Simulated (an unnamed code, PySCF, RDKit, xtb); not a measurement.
# Solving LiSiHOF+, step by step, part 2 of 2

Only the formula LiSiHOF+ is given (charge +1). Aim: find the structure of lowest free energy at 298.15 K, then its properties.

xtb, the unnamed code and PySCF; isolated molecules. The steps go on from the part before.

**13. Frequencies after a tight-binding relaxation (GFN2-xTB)**

The input, start.xyz:

```xyz
5
c729a
F      0.043075     0.157949     0.556938
Li     0.458287    -3.934662    -0.753813
O     -0.046949    -2.583413     0.224050
Si    -0.433881    -1.297814     1.016050
H     -1.254491    -1.248372     2.240695
```

Run with:

```
xtb start.xyz --gfn 2 --ohess tight --chrg 1
```

Log, shortened:

```text
* xtb version 6.7.1
[...]
          :  # basis functions                  23          :
[...]
          :  # electrons                        18          :
[...]
          :  Hamiltonian                  GFN2-xTB          :
[...]
          :  net charge                          1          :
          :  unpaired electrons                  0          :
[...]
   *** convergence criteria satisfied after 13 iterations ***
[...]
   *** GEOMETRY OPTIMIZATION CONVERGED AFTER 11 ITERATIONS ***
[...]
   *** convergence criteria satisfied after 3 iterations ***
[...]
         ::                     SUMMARY                     ::
         :::::::::::::::::::::::::::::::::::::::::::::::::::::
         :: total energy             -11.067699845596 Eh    ::
         :: gradient norm              0.000058921460 Eh/a0 ::
         :: HOMO-LUMO gap              5.811900519151 eV    ::
         ::.................................................::
         :: SCC energy               -11.132419825851 Eh    ::
         :: -> isotropic ES            0.159647356838 Eh    ::
         :: -> anisotropic ES          0.000903262634 Eh    ::
         :: -> anisotropic XC         -0.012138556886 Eh    ::
         :: -> dispersion             -0.001756658415 Eh    ::
         :: repulsion energy           0.064719980256 Eh    ::
         :: add. restraining           0.000000000000 Eh    ::
         :: total charge               1.000000000000 e     ::
         :::::::::::::::::::::::::::::::::::::::::::::::::::::
[...]
         9        2.0000           -0.6530334             -17.7699 (HOMO)
        10                         -0.4394500             -11.9580 (LUMO)
[...]
     #   Z          covCN         q      C6AA      α(0)
     1   9 F        0.705    -0.147    10.713     3.865
     2   3 Li       0.807     0.806    33.834    18.342
     3   8 O        1.433    -0.419    21.457     6.241
     4  14 Si       2.547     0.645   169.194    28.528
     5   1 H        0.925     0.115     1.651     2.010
[...]
          | TOTAL ENERGY              -11.067699845596 Eh   |
          | TOTAL ENTHALPY            -11.045738828020 Eh   |
          | TOTAL FREE ENERGY         -11.079797622761 Eh   |
          | GRADIENT NORM               0.000058945350 Eh/α |
[...]
```

**14. Electronic excitations (TD-PBE0/def2-SVPD)**

An in-house driver calls PySCF's response routines at TD-PBE0/def2-SVPD; it has no typed input.

Log:

```text
coarse grid: 5496 points
cycle   1  E = -471.7746096057  dE =  4.853e-01  |g| = 9.793e-01  |ddm| = 2.387e+00
cycle   2  E = -470.8223574435  dE =  9.523e-01  |g| = 2.259e+00  |ddm| = 2.549e+00
cycle   3  E = -471.9575067092  dE = -1.135e+00  |g| = 2.786e-01  |ddm| = 1.872e+00
cycle   4  E = -471.9686324151  dE = -1.113e-02  |g| = 1.596e-01  |ddm| = 3.160e-01
cycle   5  E = -471.9727840088  dE = -4.152e-03  |g| = 1.069e-02  |ddm| = 1.071e-01
cycle   6  E = -471.9728101719  dE = -2.616e-05  |g| = 2.309e-03  |ddm| = 1.061e-02
cycle   7  E = -471.9728114528  dE = -1.281e-06  |g| = 3.426e-04  |ddm| = 3.811e-03
final grid: 50960 points
cycle   8  E = -472.0332332099  dE = -5.923e-05  |g| = 3.505e-03  |ddm| = 2.878e-02
cycle   9  E = -472.0332263812  dE =  6.829e-06  |g| = 6.921e-03  |ddm| = 6.798e-03
cycle  10  E = -472.0332359024  dE = -9.521e-06  |g| = 3.129e-04  |ddm| = 4.781e-03
cycle  11  E = -472.0332359082  dE = -5.810e-09  |g| = 2.767e-04  |ddm| = 4.593e-04
cycle  12  E = -472.0332359207  dE = -1.251e-08  |g| = 5.485e-05  |ddm| = 2.193e-04
cycle  13  E = -472.0332359213  dE = -5.411e-10  |g| = 5.295e-06  |ddm| = 4.396e-05
converged SCF energy = -472.0332359213

Static polarisability (au): isotropic 26.781, principal 22.033 25.926 32.384

Singlet excitations
state   eV       nm        f      main configurations
  1   6.1408    201.9   0.00166   H->L 0.99
  2   7.2067    172.0   0.04469   H->L+1 0.51, H-1->L 0.44
  3   7.4515    166.4   0.05840   H-1->L 0.47, H->L+1 0.47
  4   7.6865    161.3   0.03994   H-1->L+1 0.93
  5   7.9653    155.7   0.02265   H-2->L 0.94
  6   8.7995    140.9   0.01008   H->L+2 0.98
  7   9.1898    134.9   0.01494   H-1->L+2 0.98
  8   9.3404    132.7   0.09772   H-2->L+1 0.77, H->L+3 0.17

Triplet excitations (Tamm-Dancoff, eV): 5.7982 5.8144 6.7591
```

The roots found:

| excited state | energy (eV) | strength |
| --- | --- | --- |
| 1 | 6.141 | 0.0017 |
| 2 | 7.207 | 0.0447 |
| 3 | 7.452 | 0.0584 |
| 4 | 7.686 | 0.0399 |
| 5 | 7.965 | 0.0226 |
| 6 | 8.800 | 0.0101 |
| 7 | 9.190 | 0.0149 |
| 8 | 9.340 | 0.0977 |

**15. NMR shieldings (GIAO PBE0/pcSseg-1)**

An in-house driver calls PySCF's response routines at GIAO PBE0/pcSseg-1; it has no typed input.

Log:

```text
coarse grid: 5496 points
cycle   1  E = -471.9907644765  dE =  5.044e-01  |g| = 1.041e+00  |ddm| = 2.055e+00
cycle   2  E = -471.0451383154  dE =  9.456e-01  |g| = 2.305e+00  |ddm| = 2.035e+00
cycle   3  E = -472.1787863600  dE = -1.134e+00  |g| = 3.182e-01  |ddm| = 1.622e+00
cycle   4  E = -472.1939748645  dE = -1.519e-02  |g| = 1.591e-01  |ddm| = 2.428e-01
cycle   5  E = -472.1975381618  dE = -3.563e-03  |g| = 1.288e-02  |ddm| = 6.895e-02
cycle   6  E = -472.1975738497  dE = -3.569e-05  |g| = 1.734e-03  |ddm| = 8.902e-03
cycle   7  E = -472.1975744359  dE = -5.863e-07  |g| = 3.840e-04  |ddm| = 1.989e-03
final grid: 50960 points
cycle   8  E = -472.2267404075  dE = -6.898e-05  |g| = 3.834e-03  |ddm| = 1.315e-02
cycle   9  E = -472.2267331132  dE =  7.294e-06  |g| = 7.429e-03  |ddm| = 6.211e-03
cycle  10  E = -472.2267432723  dE = -1.016e-05  |g| = 3.313e-04  |ddm| = 4.079e-03
cycle  11  E = -472.2267432860  dE = -1.375e-08  |g| = 1.709e-04  |ddm| = 3.338e-04
cycle  12  E = -472.2267432895  dE = -3.519e-09  |g| = 9.156e-05  |ddm| = 1.326e-04
cycle  13  E = -472.2267432907  dE = -1.210e-09  |g| = 7.157e-06  |ddm| = 4.469e-05
cycle  14  E = -472.2267432907  dE = -1.023e-11  |g| = 1.382e-06  |ddm| = 8.678e-06
converged SCF energy = -472.2267432907

GIAO shielding tensors (ppm)
atom      isotropic    diamagn.    paramagn.     s11        s22        s33       span
  0 F      230.321     469.523    -239.202     87.931    225.052    377.979    290.048
  1 Li      92.655      96.701      -4.046     86.803     87.798    103.365     16.562
  2 O      136.975     392.634    -255.660    -45.942    181.855    275.011    320.953
  3 Si     343.664     878.264    -534.601    225.136    306.353    499.502    274.366
  4 H       24.657      24.685      -0.028     20.709     21.953     31.310     10.601
```

Isotropic shieldings (absolute, not shifts):

| atoms | shielding (ppm) |
| --- | --- |
| F1 | 230.3 |
| Li2 | 92.7 |
| O3 | 137.0 |
| Si4 | 343.7 |
| H5 | 24.66 |

**16. One electron fewer at the same geometry (PBE0/def2-TZVPD)**

The input, input.yaml:

```yaml
basis:
  gaussian: {orbitals: def2-TZVPD}
crystal:
  periodic: [false, false, false]
  atoms:
    - {symbol: F, position_ang: [0.043075, 0.157949, 0.556938]}
    - {symbol: Li, position_ang: [0.458287, -3.934662, -0.753813]}
    - {symbol: O, position_ang: [-0.046949, -2.583413, 0.224050]}
    - {symbol: Si, position_ang: [-0.433881, -1.297814, 1.016050]}
    - {symbol: H, position_ang: [-1.254491, -1.248372, 2.240695]}
total_charge: 2
magnetization: {spin_polarized: true, initial_magnetization: 1}
hamiltonian: {xc: {name: PBE0}}
```

Run with:

```
dft run input.yaml --threads 1 --pin off --max-ram 2610MiB --events-out events.jsonl --progress --plain --runs-dir runs
```

Log:

```text
Warning: RAYON_NUM_THREADS=1 ignored (pool sized by the plan → 1); use --threads N
[... 2 set-up lines as earlier in the session ...]
  parameter a = 0.25
  parameter kappa = 0.804
  parameter beta = 0.06672455060314922
  exchange = (1 - a)*pbe_x(kappa = kappa, mu = beta*pi^2/3) + a*exact_x
  correlation = pbe_c(beta = beta)
893 factors; their error is unknown
mean field evaluation 1: about -12794.7676 eV, gradient 1.1e2 eV
mean field evaluation 2: about -12550.7847 eV, gradient 2.2e2 eV
mean field evaluation 4: about -12817.4337 eV, gradient 6.7e1 eV
mean field evaluation 8: about -12836.1306 eV, gradient 5.5e-1 eV
mean field evaluation 16: about -12836.1541 eV, gradient 3.0e-3 eV
mean field evaluation 32: about -12836.1366 eV, gradient 2.1e0 eV
mean field -12836.15411228 eV, -471.7199629686 hartree, gradient 1.6e-5 eV, S^2 0.754419; 2 other end points of the search recorded, 0 dependent functions left out
reference -12836.15413899 eV, -471.7199639502 hartree; 17, 16 occupied and 132, 133 virtual orbitals, 893 factors
Total energy: -12836.15413899 eV, -471.7199639502 hartree
```

Wall time 8.7 s (1 thread of Intel Xeon 6975P-C (Granite Rapids), shared host); peak memory 0.43 GiB.

Difference from the parent: 17.23 eV.

**17. One electron more at the same geometry (PBE0/def2-TZVPD)**

The input, input.yaml:

```yaml
crystal:
  periodic: [false, false, false]
  atoms:
    - {symbol: F, position_ang: [0.043075, 0.157949, 0.556938]}
    - {symbol: Li, position_ang: [0.458287, -3.934662, -0.753813]}
    - {symbol: O, position_ang: [-0.046949, -2.583413, 0.224050]}
    - {symbol: Si, position_ang: [-0.433881, -1.297814, 1.016050]}
    - {symbol: H, position_ang: [-1.254491, -1.248372, 2.240695]}
basis:
  gaussian:
    orbitals: def2-TZVPD
magnetization:
  spin_polarized: true
  initial_magnetization: 1
hamiltonian:
  xc: pbe0
scf:
  lower_state_search: off
```

Run with:

```
dft run input.yaml --threads 1 --pin off --max-ram 2610MiB --events-out events.jsonl --progress --plain --runs-dir runs
```

Log, shortened:

```text
Warning: RAYON_NUM_THREADS=1 ignored (pool sized by the plan → 1); use --threads N
[... 2 set-up lines as earlier in the session ...]
[...]
893 factors; their error is unknown
[...]
mean field -12857.97734923 eV, -472.5219521341 hartree, gradient 2.5e-6 eV, S^2 0.755496; 0 other end points of the search recorded, 0 dependent functions left out
reference -12857.97739143 eV, -472.5219536849 hartree; 18, 17 occupied and 131, 132 virtual orbitals, 893 factors
Total energy: -12857.97739143 eV, -472.5219536849 hartree
Checks for a lower state left out: stability, starts, cluster_reference, orbital_swaps, neighbouring_geometries, increment
```

Wall time 4.8 s (1 thread of Intel Xeon 6975P-C (Granite Rapids), shared host).

Parent less the species with the added electron: 4.60 eV.

**18. The triplet at the same geometry (PBE0/def2-TZVPD)**

Edit input.yaml of step 17 so:

```diff
@@ -9,10 +9,5 @@
 basis:
-  gaussian:
-    orbitals: def2-TZVPD
-magnetization:
-  spin_polarized: true
-  initial_magnetization: 1
-hamiltonian:
-  xc: pbe0
-scf:
-  lower_state_search: off
+  gaussian: {orbitals: def2-TZVPD}
+total_charge: 1
+magnetization: {spin_polarized: true, initial_magnetization: 2}
+hamiltonian: {xc: {name: PBE0}}
```

Run with:

```
dft run input.yaml --threads 1 --pin off --max-ram 2610MiB --events-out events.jsonl --progress --plain --runs-dir runs
```

Log, shortened:

```text
Warning: RAYON_NUM_THREADS=1 ignored (pool sized by the plan → 1); use --threads N
[... 7 set-up lines as earlier in the session ...]
893 factors; their error is unknown
mean field evaluation 1: about -12821.1507 eV, gradient 8.5e1 eV
mean field evaluation 2: about -12652.6208 eV, gradient 1.8e2 eV
mean field evaluation 4: about -12832.6042 eV, gradient 5.9e1 eV
mean field evaluation 8: about -12846.7811 eV, gradient 7.9e-1 eV
mean field evaluation 16: about -12846.8118 eV, gradient 4.1e-2 eV
mean field evaluation 32: about -12847.4883 eV, gradient 2.5e-4 eV
mean field -12847.48830491 eV, -472.1364868650 hartree, gradient 4.1e-6 eV, S^2 2.008821; 6 other end points of the search recorded, 0 dependent functions left out
reference -12847.48834570 eV, -472.1364883642 hartree; 18, 16 occupied and 131, 133 virtual orbitals, 893 factors
Total energy: -12847.48834570 eV, -472.1364883642 hartree
```

Run time: 15 s. Hardware: 1 thread of Intel Xeon 6975P-C (Granite Rapids), shared host; peak memory 0.44 GiB.

It lies 5.89 eV above the singlet.

**19. Stability of the closed-shell solution (PBE0/def2-SVP)**

The input, input.py:

```python
from pyscf import gto, dft

molecule = gto.M(
    atom='''
F    0.043075   0.157949   0.556938
Li   0.458287  -3.934662  -0.753813
O   -0.046949  -2.583413   0.224050
Si  -0.433881  -1.297814   1.016050
H   -1.254491  -1.248372   2.240695
''',
    verbose=3,
    basis='def2-svp',
    spin=0,
    max_memory=1860,
    charge=1,
)

mf = dft.RKS(molecule)
mf.xc = 'pbe0'
mf = mf.density_fit(auxbasis='def2-universal-jkfit')
mf.max_cycle = 100
mf.grids.level = 3
mf.kernel()
if not mf.converged:
    mf = mf.newton().run(mf.mo_coeff, mf.mo_occ)

energy = mf.e_tot
print('E(%s) = %.9f' % ('PBE0', energy))
mo_i, mo_e, stable_i, stable_e = mf.stability(internal=True, external=True, return_status=True)
print('stable: internal', stable_i, 'external', stable_e)
```

Run with:

```
OMP_NUM_THREADS=1 python input.py
```

Log:

```text
converged SCF energy = -472.018231873789
E(PBE0) = -472.018231874
<class 'pyscf.df.df_jk.DFRKS'> wavefunction is stable in the internal stability analysis
<class 'pyscf.df.df_jk.DFRKS'> wavefunction is stable in the real -> complex stability analysis
<class 'pyscf.df.df_jk.DFRKS'> wavefunction is stable in the RHF/RKS -> UHF/UKS stability analysis
stable: internal True external True
```

**20. Summary of results**

The summary covers parts 1 to 2.

```
                                                       quantity                                                                   value
                                         lowest structure found                                          [Li][O][SiH][F] ‡, singlet, Cs
                                                  next finalist                  [Li]1[OH][Si][F]1 ‡, singlet, 1.9 kcal/mol higher in G
                      share at equilibrium, among the finalists                                                                  95.8 %
                                                         funnel  15 starts, 7 minima at GFN2-xTB, 9 screening runs, 3 relaxed, 3 ranked
harmonic wavenumbers, lowest and highest (BLYP-D3(BJ)/def2-SVP)                                                       117 and 2299 cm⁻¹
                            rotational constants, same geometry                                             0.8955, 0.1362, 0.1182 cm⁻¹
                                  HOMO energy (PBE0/def2-TZVPD)                                                               -14.65 eV
                                  LUMO energy (PBE0/def2-TZVPD)                                                                -6.59 eV
                                HOMO–LUMO gap (PBE0/def2-TZVPD)                                                                 8.06 eV
                          lowest excitation (TD-PBE0/def2-SVPD)                                                     6.14 eV (f = 0.002)
                   strongest of the states computed, same level                                                     9.34 eV (f = 0.098)
            lowest triplet excitation, same level, Tamm-Dancoff                                                                 5.80 eV
                                     vertical ionisation energy                                                                17.23 eV
                 vertical recombination energy (electron added)                                                                 4.60 eV
                                  vertical triplet less singlet                                                                +5.89 eV
```

The search ends on `[Li][O][SiH][F]` ‡. Its margin of 1.9 kcal/mol is inside the likely error of CCSD(T)/def2-TZVPP with harmonic terms (about 2 kcal/mol), so the order of the first two is not settled. GFN2-xTB, HF/def2-TZVPP and MP2/def2-TZVPP already put its bonding pattern lowest among the structures in one piece; HF/STO-3G, r2SCAN-D4/def2-SVP and BLYP-D3(BJ)/def2-SVP favour the singlet [Li]1[OH][Si][F]1 ‡. Lowest found is not proven lowest: the search is finite, and each finalist counts with one conformer. Bonds to the alkali or alkaline-earth atom are largely ionic, and its place along soft bends is ill-defined.

‡ marks the bonded skeleton alone, with all bonds drawn single: no Lewis structure was assigned that passes a check against the bond lengths.
